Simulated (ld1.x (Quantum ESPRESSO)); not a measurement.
# Zn: generating and testing a TM potential

Task: generate the file, and judge it by its errors in other configurations, its logarithmic derivatives, its ghosts and its cutoff.

Method: ld1.x (Quantum ESPRESSO) 7.5, PBEsol, scalar-relativistic.

### Step 1. Settings

Typed settings, in words:

```
element                 : zinc (Zn, Z = 30)
type                    : norm-conserving Troullier–Martins (Kleinman–Bylander form)
frozen core             : [Ar]
valence charge          : 12
reference configuration : 3d10 4s2 4p0
partial waves           : 4s (bound): rc 2.00 bohr; 4p (bound, empty): rc 0.80 bohr; 3d (bound): rc 0.90 bohr
local potential         : all-electron potential smoothed inside 1.80 bohr (lloc = -1)
core correction         : not asked for
```

The outer shells as boxes (Hund's rule for the drawing; the calculation is spin-unpolarised):

```
[Ar] core
3d [↑↓][↑↓][↑↓][↑↓][↑↓]
4s [↑↓]
4p [  ][  ][  ]
```

An earlier all-electron run gives the scale for the radii.

All-electron outer shells of the reference configuration (PBEsol, scalar-relativistic, ld1.x):

| shell | level (eV) | outermost node (bohr) | outermost maximum (bohr) |
| --- | --- | --- | --- |
| 3s | -128.92 | 0.28 | 0.59 |
| 3p | -83.26 | 0.25 | 0.59 |
| 3d | -10.17 | – | 0.56 |
| 4s | -6.00 | 0.85 | 2.09 |
| 4p | -1.07 | 0.92 | 3.04 |

### Step 2. Generation

File Zn.in:

```
 &input
   title='Zn', zed=30., rel=1, dft='PBESOL', iswitch=3,
   config='[Ar] 3d10 4s2 4p0',
   nld=3, rlderiv=2.20, eminld=-3.0, emaxld=5.0, deld=0.02
 /
 &inputp
   pseudotype=2, tm=.true., lloc=-1, rcloc=1.80,
   nlcc=.false.,
   file_pseudopw='Zn.UPF', file_wfcaegen='ae.wfc', file_wfcncgen='nc.wfc', file_beta='beta', file_chi='chi'
 /
3
4S  1  0   2.00   0.00  2.00  2.00  0.0
4P  2  1   0.00   0.00  0.80  0.80  0.0
3D  3  2  10.00   0.00  0.90  0.90  0.0
 &test
   configts(1)='3d10 4s2 4p0'
 /
```

Started as:

```sh
ld1.x < Zn.in > Zn.out
```

The output, Zn.out (without the banner and most projector matrices):

```text
     Program LD1 v.7.5
     --------------------------- All-electron run ----------------------------

     Zn
     scalar relativistic calculation

     atomic number is 30.00
     dft =PBESOL   lsd =0 sic =0 latt =0  beta=0.20 tr2=1.0E-14
     Exchange-correlation= PBESOL
                           (   1   4  10   8   0   0   0)
     mesh =1201 r(mesh) =  99.36527 a.u. xmin = -7.00 dx = 0.01250
     1 Ry =  13.60569312 eV, c = 137.03599908

     n l     nl                  e(Ry)          e(Ha)          e(eV)
     1 0     1S 1( 2.00)      -699.5044      -349.7522     -9517.2419
     2 0     2S 1( 2.00)       -85.0583       -42.5292     -1157.2776
     2 1     2P 1( 6.00)       -73.7533       -36.8766     -1003.4647
     3 0     3S 1( 2.00)        -9.4756        -4.7378      -128.9227
     3 1     3P 1( 6.00)        -6.1192        -3.0596       -83.2557
     3 2     3D 1(10.00)        -0.7474        -0.3737       -10.1684
     4 0     4S 1( 2.00)        -0.4408        -0.2204        -5.9977
     4 1     4P 1( 0.00)        -0.0790        -0.0395        -1.0753

     final scf error:  5.9E-15 reached in  28 iterations

     Etot =   -3589.203378 Ry,   -1794.601689 Ha,  -48833.599715 eV

     Ekin =    3645.971382 Ry,    1822.985691 Ha,   49605.967760 eV
     Encl =   -8652.161112 Ry,   -4326.080556 Ha, -117718.648944 eV
     Eh   =    1557.122957 Ry,     778.561478 Ha,   21185.737103 eV
     Exc  =    -140.136604 Ry,     -70.068302 Ha,   -1906.655635 eV

     normalization and overlap integrals

     s(1S/1S) =  1.000000  <r> =   0.0503  <r2> =    0.0034  r(max) =   0.0329
     s(2S/2S) =  1.000000  <r> =   0.2264  <r2> =    0.0604  r(max) =   0.1894
     s(2P/2P) =  1.000000  <r> =   0.1984  <r2> =    0.0483  r(max) =   0.1513
     s(3S/3S) =  1.000000  <r> =   0.6815  <r2> =    0.5371  r(max) =   0.5908
     s(3P/3P) =  1.000000  <r> =   0.7137  <r2> =    0.6024  r(max) =   0.5908
     s(3D/3D) =  1.000000  <r> =   0.9119  <r2> =    1.1332  r(max) =   0.5620
     s(4S/4S) =  1.000000  <r> =   2.6422  <r2> =    8.2026  r(max) =   2.0882
     s(4P/4P) =  1.000000  <r> =   4.2950  <r2> =   22.8714  r(max) =   3.0383

     ------------------------ End of All-electron run ------------------------

     --------------------- Generating NC pseudopotential ---------------------

      Generating local potential from pseudized AE potential:
      Matching radius rcloc =   1.8000

      Local pseudo, rcloc= 1.820 Estimated cut-off energy=     7.42 Ry

      Wfc   4S  rcut= 2.011  Using Troullier-Martins method

      Wfc   4P  rcut= 0.798  Using Troullier-Martins method

      Wfc   3D  rcut= 0.904  Using Troullier-Martins method

     ------------------- End of pseudopotential generation -------------------

     [... the all-electron block is printed once more ...]


     Computing logarithmic derivative in   2.20907
     Message from routine run_pseudo:
     Warning: convergence not achieved

       Warning: n=2, l=1 expected 0 nodes, found 1
       Setting wfc to zero for this iteration
       (This warning will only be printed once per wavefunction)

     Computing logarithmic derivative in   2.20907
     Computing the partial wave expansion
     R is outside the sphere for l=    0 j= 0.00
     R is outside the sphere for l=    1 j= 0.00
     R is outside the sphere for l=    2 j= 0.00

     ---------------------- Testing the pseudopotential ----------------------

     Zn
     scalar relativistic calculation

     atomic number is 30.00   valence charge is 12.00
     dft =PBESOL   lsd =0 sic =0 latt =0  beta=0.20 tr2=1.0E-14
     mesh =1201 r(mesh) =  99.36527 xmin = -7.00 dx = 0.01250

     n l     nl             e AE (Ry)        e PS (Ry)    De AE-PS (Ry)
     3 2     3D   1(10.00)       -0.74737       -0.74737        0.00000
     1 0     4S   1( 2.00)       -0.44082       -0.44082        0.00000
     2 1     4P   1( 0.00)       -0.07904       -0.07904        0.00000

     eps = 4.3E-12  iter =201

     Etot =   -3589.203378 Ry,   -1794.601689 Ha,  -48833.599715 eV
     Etotps =  -124.461195 Ry,     -62.230598 Ha,   -1693.380827 eV

     Ekin =     197.549011 Ry,      98.774506 Ha,    2687.791224 eV
     Encl =    -275.552339 Ry,    -137.776170 Ha,   -3749.080567 eV
     Ehrt =     121.636245 Ry,      60.818123 Ha,    1654.945425 eV
     Ecxc =     -17.979309 Ry,      -8.989655 Ha,    -244.620966 eV
     Epseu=    -150.114803 Ry,     -75.057402 Ha,   -2042.415943 eV

     ---------------------- End of pseudopotential test ----------------------
```

It took 3.2 s on 1 thread of Neoverse-V1, shared host. This counts the later configuration tests of the new file too.

Partial waves on a coarse radial grid (AE all-electron, PS pseudo):

```csv
r (bohr),3d AE,3d PS,4s AE,4s PS
0.100,0.1225,0.0402,0.1069,0.0156
0.200,0.4453,0.2638,0.1317,0.0320
0.300,0.7455,0.6376,-0.0624,0.0497
0.400,0.9366,0.9564,-0.2222,0.0698
0.500,1.0222,1.0888,-0.2787,0.0929
0.600,1.0322,1.0745,-0.2479,0.1200
0.700,0.9968,1.0081,-0.1637,0.1519
0.800,0.9376,0.9383,-0.0543,0.1894
0.900,0.8681,0.8681,0.0616,0.2327
1.000,0.7962,0.7962,0.1730,0.2816
1.100,0.7260,0.7260,0.2741,0.3351
1.200,0.6597,0.6597,0.3625,0.3913
1.300,0.5982,0.5982,0.4375,0.4475
1.400,0.5420,0.5420,0.4994,0.5007
1.500,0.4909,0.4909,0.5493,0.5478
1.600,0.4447,0.4447,0.5883,0.5869
1.700,0.4029,0.4029,0.6176,0.6170
1.800,0.3652,0.3652,0.6386,0.6385
1.900,0.3313,0.3313,0.6522,0.6522
2.000,0.3007,0.3007,0.6595,0.6595
2.100,0.2731,0.2731,0.6614,0.6614
2.200,0.2481,0.2481,0.6588,0.6588
2.300,0.2256,0.2256,0.6524,0.6524
2.400,0.2052,0.2052,0.6427,0.6427
2.500,0.1867,0.1867,0.6304,0.6304
2.600,0.1700,0.1700,0.6159,0.6159
```

### Step 3. Transferability test

File Zn.test.in:

```
 &input
   title='Zn', zed=30., rel=1, dft='PBESOL', iswitch=2,
   config='[Ar] 3d10 4s2 4p0'
 /
 &test
   file_pseudo='Zn.UPF', nconf=8,
   configts(1)='3d10 4s2 4p0',
   configts(2)='3d10 4s1 4p0',
   configts(3)='3d10 4s0 4p0',
   configts(4)='3d9 4s0 4p0',
   configts(5)='3d8 4s0 4p0',
   configts(6)='3d9 4s2 4p1',
   configts(7)='3d10 4s1 4p1',
   configts(8)='3d10 4s0 4p2'
 /
```

Started as:

```sh
ld1.x < Zn.test.in > Zn.test.out
```

Zn.test.out, the pseudopotential blocks, each with the warnings that came before it:

```text
     Warning: convergence not achieved
     Warning: n=2, l=1 expected 0 nodes, found 1
     ---------------------- Testing the pseudopotential ----------------------

     Zn
     scalar relativistic calculation

     atomic number is 30.00   valence charge is 12.00
     dft =PBESOL   lsd =0 sic =0 latt =0  beta=0.20 tr2=1.0E-14
     mesh =1201 r(mesh) =  99.36527 xmin = -7.00 dx = 0.01250

     n l     nl             e AE (Ry)        e PS (Ry)    De AE-PS (Ry)
     3 2     3D   1(10.00)       -0.74737       -0.74737        0.00000
     1 0     4S   1( 2.00)       -0.44082       -0.44082        0.00000
     2 1     4P   1( 0.00)       -0.07904       -0.07904        0.00000

     eps = 1.1E-12  iter =201

     Etot =   -3589.203378 Ry,   -1794.601689 Ha,  -48833.599715 eV
     Etotps =  -124.461195 Ry,     -62.230598 Ha,   -1693.380827 eV

     Ekin =     197.549011 Ry,      98.774506 Ha,    2687.791225 eV
     Encl =    -275.552339 Ry,    -137.776170 Ha,   -3749.080568 eV
     Ehrt =     121.636245 Ry,      60.818123 Ha,    1654.945425 eV
     Ecxc =     -17.979309 Ry,      -8.989655 Ha,    -244.620966 eV
     Epseu=    -150.114803 Ry,     -75.057402 Ha,   -2042.415943 eV

     ---------------------- End of pseudopotential test ----------------------

     Warning: convergence not achieved
     ---------------------- Testing the pseudopotential ----------------------

     Zn
     [...]
     n l     nl             e AE (Ry)        e PS (Ry)    De AE-PS (Ry)
     3 2     3D   1(10.00)       -1.45468       -1.44899       -0.00570  !
     1 0     4S   1( 1.00)       -1.02785       -1.02850        0.00065
     2 1     4P   1( 0.00)       -0.56657       -0.56657        0.00000

     eps = 9.5E-12  iter =201

     Etot =   -3588.475779 Ry,   -1794.237890 Ha,  -48823.700231 eV
     Etotps =  -123.733230 Ry,     -61.866615 Ha,   -1683.476360 eV
     dEtot_ae =       0.727599 Ry
     dEtot_ps =       0.727965 Ry,   Delta E=      -0.000366 Ry

     [...]
     ---------------------- End of pseudopotential test ----------------------

     ---------------------- Testing the pseudopotential ----------------------

     Zn
     [...]
     n l     nl             e AE (Ry)        e PS (Ry)    De AE-PS (Ry)
     3 2     3D   1(10.00)       -2.26633       -2.25282       -0.01352  !
     1 0     4S   1( 0.00)       -1.67795       -1.67818        0.00023
     2 1     4P   1( 0.00)       -1.13417       -1.13417        0.00000

     eps = 2.2E-17  iter =  9

     Etot =   -3587.127202 Ry,   -1793.563601 Ha,  -48805.351898 eV
     Etotps =  -122.383805 Ry,     -61.191903 Ha,   -1665.116500 eV
     dEtot_ae =       2.076176 Ry
     dEtot_ps =       2.077390 Ry,   Delta E=      -0.001213 Ry

     [...]
     ---------------------- End of pseudopotential test ----------------------

     ---------------------- Testing the pseudopotential ----------------------

     Zn
     [...]
     n l     nl             e AE (Ry)        e PS (Ry)    De AE-PS (Ry)
     3 2     3D   1( 9.00)       -3.72556       -3.74774        0.02218  !
     1 0     4S   1( 0.00)       -2.59338       -2.59224       -0.00114
     2 1     4P   1( 0.00)       -1.93722       -1.93722        0.00000

     eps = 4.0E-16  iter =  9

     Etot =   -3584.149866 Ry,   -1792.074933 Ha,  -48764.843178 eV
     Etotps =  -119.404843 Ry,     -59.702422 Ha,   -1624.585657 eV
     dEtot_ae =       5.053512 Ry
     dEtot_ps =       5.056352 Ry,   Delta E=      -0.002839 Ry

     [...]
     ---------------------- End of pseudopotential test ----------------------

     Warning: n=3, l=2 expected 0 nodes, found 1
     ---------------------- Testing the pseudopotential ----------------------

     Zn
     [...]
     n l     nl             e AE (Ry)        e PS (Ry)    De AE-PS (Ry)
     3 2     3D   1( 8.00)       -5.38835       -5.48046        0.09212  !
     1 0     4S   1( 0.00)       -3.61692       -3.66149        0.04456  !
     2 1     4P   1( 0.00)       -2.85998       -2.85998        0.00000

     eps = 1.2E-15  iter =  9

     Etot =   -3579.609029 Ry,   -1789.804514 Ha,  -48703.061946 eV
     Etotps =  -114.809075 Ry,     -57.404538 Ha,   -1562.057047 eV
     dEtot_ae =       9.594349 Ry
     dEtot_ps =       9.652120 Ry,   Delta E=      -0.057771 Ry

     [...]
     ---------------------- End of pseudopotential test ----------------------

     Warning: convergence not achieved
     Warning: n=1, l=0 expected 0 nodes, found 1
     ---------------------- Testing the pseudopotential ----------------------

     Zn
     [...]
     n l     nl             e AE (Ry)        e PS (Ry)    De AE-PS (Ry)
     3 2     3D   1( 9.00)       -1.33799       -1.96082        0.62284  !
     1 0     4S   1( 2.00)       -0.63730       -1.16422        0.52692  !
     2 1     4P   1( 1.00)       -0.19018       -0.19018        0.00000

     eps = 1.2E-12  iter =201

     Etot =   -3588.300612 Ry,   -1794.150306 Ha,  -48821.316959 eV
     Etotps =  -123.321714 Ry,     -61.660857 Ha,   -1677.877402 eV
     dEtot_ae =       0.902766 Ry
     dEtot_ps =       1.139481 Ry,   Delta E=      -0.236715 Ry

     [...]
     ---------------------- End of pseudopotential test ----------------------

     BEWARE! Errors in PS-KS equations
     ---------------------- Testing the pseudopotential ----------------------

     Zn
     [...]
     n l     nl             e AE (Ry)        e PS (Ry)    De AE-PS (Ry)
     3 2     3D   1(10.00)       -0.90851       -0.30772       -0.60079  !
     1 0     4S   1( 1.00)       -0.54469       -1.07959        0.53490  !
     2 1     4P   1( 1.00)       -0.15388       -0.04617       -0.10772  !

     eps = 6.1E-15  iter = 25

     Etot =   -3588.826618 Ry,   -1794.413309 Ha,  -48828.473630 eV
     Etotps =    -4.202913 Ry,      -2.101457 Ha,     -57.183549 eV
     dEtot_ae =       0.376760 Ry
     dEtot_ps =     120.258282 Ry,   Delta E=    -119.881522 Ry

     [...]
     ---------------------- End of pseudopotential test ----------------------

     BEWARE! Errors in PS-KS equations
     ---------------------- Testing the pseudopotential ----------------------

     Zn
     [...]
     n l     nl             e AE (Ry)        e PS (Ry)    De AE-PS (Ry)
     3 2     3D   1(10.00)       -1.04286       -1.29002        0.24716  !
     1 0     4S   1( 0.00)       -0.62447       -0.62447        0.00000
     2 1     4P   1( 2.00)       -0.21070       -0.21070        0.00000

     eps = 4.4E-25  iter =  6

     Etot =   -3588.424042 Ry,   -1794.212021 Ha,  -48822.996307 eV
     Etotps =   -13.321614 Ry,      -6.660807 Ha,    -181.249788 eV
     dEtot_ae =       0.779336 Ry
     dEtot_ps =     111.139581 Ry,   Delta E=    -110.360245 Ry

     [...]
     ---------------------- End of pseudopotential test ----------------------
```

3 tests gave no usable energy difference (3d9 4s2 4p1; 3d10 4s1 4p1; 3d10 4s0 4p2).

The tests as a table, with energies relative to 3d10 4s2 4p0. A star marks tests that logged a warning.

```tsv
valence configuration	charge	ΔE all-electron (eV)	error AE − PS (meV)
3d10 4s1 4p0 *	+1	9.899	-5.0
3d10 4s0 4p0	+2	28.248	-17
3d9 4s0 4p0	+3	68.757	-39
3d8 4s0 4p0 *	+4	130.538	-786
```

### Step 4. Logarithmic derivatives

Taken from the files of the generation run. The phase is arctan(r·u′/u) with u = r·R, unwrapped, with energies in Ry. A pole is an energy at which the radial function vanishes at the test radius. The pseudo phase is shifted by a multiple of π to meet the all-electron one at the reference energy. Levels narrower than the energy grid can be missing from the poles. The last column is the largest difference on the grid between −1 and +1 Ry.

```tsv
channel	radius (bohr)	reference (Ry)	poles AE	poles PS	window around the reference with phases within 0.05 rad (Ry)	largest difference near zero (rad)
s	2.21	-0.44	2.23	1.78, 4.13	below 1.8	0.017
p	2.21	-0.08	3.54	3.62	the whole range	0.005
d	2.21	-0.75	-0.60	-0.60	below 1.4	0.020
```

Phases (rad) along the scan:

```csv
E (Ry),d AE,d PS,p AE,p PS
-3.00,1.321,1.322,1.290,1.293
-2.52,1.298,1.299,1.262,1.263
-2.04,1.266,1.267,1.223,1.224
-1.56,1.207,1.209,1.168,1.169
-1.08,0.998,1.002,1.084,1.085
-0.60,-1.572,-1.570,0.941,0.941
-0.12,-1.825,-1.820,0.654,0.654
0.36,-1.927,-1.917,0.038,0.040
0.84,-2.038,-2.019,-0.718,-0.714
1.32,-2.211,-2.168,-1.124,-1.119
1.80,-2.548,-2.436,-1.316,-1.311
2.28,-3.214,-2.968,-1.424,-1.419
2.76,-3.907,-3.681,-1.494,-1.488
3.24,-4.264,-4.131,-1.544,-1.538
3.72,-4.440,-4.354,-1.585,-1.578
4.20,-4.542,-4.478,-1.620,-1.612
4.68,-4.610,-4.557,-1.654,-1.644
```

### Step 5. Plane-wave convergence, by spherical Bessel functions

This step uses the generator's waves and projectors in a separate script. Basis: spherical Bessel functions vanishing at 20 bohr, q² up to the cutoff; potential fixed at the reference.

All-electron valence levels (Ry): 4s -0.4408, 4p -0.0790, 3d -0.7474. The lowest levels of each channel (Ry) by cutoff; the last column sums, over occupied levels, occupation times the distance from the level at 400 Ry. A positive value at high cutoff is not a bound level.

```csv
cutoff (Ry),s #1,p #1,p #2,d #1,f #1,Σ f·Δε (mRy)
8,-0.4310,-0.6934,0.0190,0.0670,0.1149,8161.8
15,-0.4387,-1.3050,0.0032,0.0669,0.1149,8145.9
25,-0.4398,-2.2043,-0.0197,0.0669,0.1149,8143.3
40,-0.4407,-3.3674,-0.0485,0.0669,0.1149,8141.0
55,-0.4408,-4.0333,-0.0630,0.0668,0.1149,8139.9
90,-0.4408,-4.4618,-0.0713,0.0659,0.1149,8131.0
120,-0.4408,-4.5898,-0.0736,-0.1210,0.1149,6262.7
180,-0.4408,-4.7818,-0.0768,-0.6789,0.1149,683.0
260,-0.4408,-4.9027,-0.0788,-0.7465,0.1149,7.1
400,-0.4408,-4.9107,-0.0790,-0.7472,0.1149,0.0
```

The sum stays within 10 mRy from 260 Ry and within 1 mRy only somewhere over 300 Ry. The sum leaves out empty levels, which can need more. Ghost test: ghost state, bound below the all-electron valence or empty levels of the same l: p at -66.8 eV.

### Step 6. Results

```
                                                quantity                                                                         value
               cutoffs for 10 and 1 mRy, occupied levels                                                        260 Ry and over 300 Ry
                                            bound ghosts                                                                p at -66.81 eV
                            largest test error (AE − PS)  -786 meV, for 3d8 4s0 4p0 (one of 6 tests with a warning) (3 tests unsolved)
largest phase difference near zero energy, channels read                                                                     0.020 rad
```

What this shows: It has a bound ghost (p), a state that the atom doesn't have, and that rules the file out. By total energies transferability is poor: the largest error is 786 meV on 130.5 eV, for 3d8 4s0 4p0. That test lies far up in energy; among those under 40 eV, nearer to bonding, the largest error is 17 meV. Of the tests 3 gave no usable energy difference, which is a warning in itself. By its cutoff, 260 Ry for the looser tolerance, it is very hard. The tighter tolerance needs over 300 Ry, and converged work needs a cutoff nearer that. The slowest occupied level is 3d: taken alone it needs 260 Ry to come within 1 mRy, against 25 Ry for 4s. Near zero energy the phases of the channels with partial waves agree within 0.020 rad. All of this concerns the isolated atom, not yet a solid.
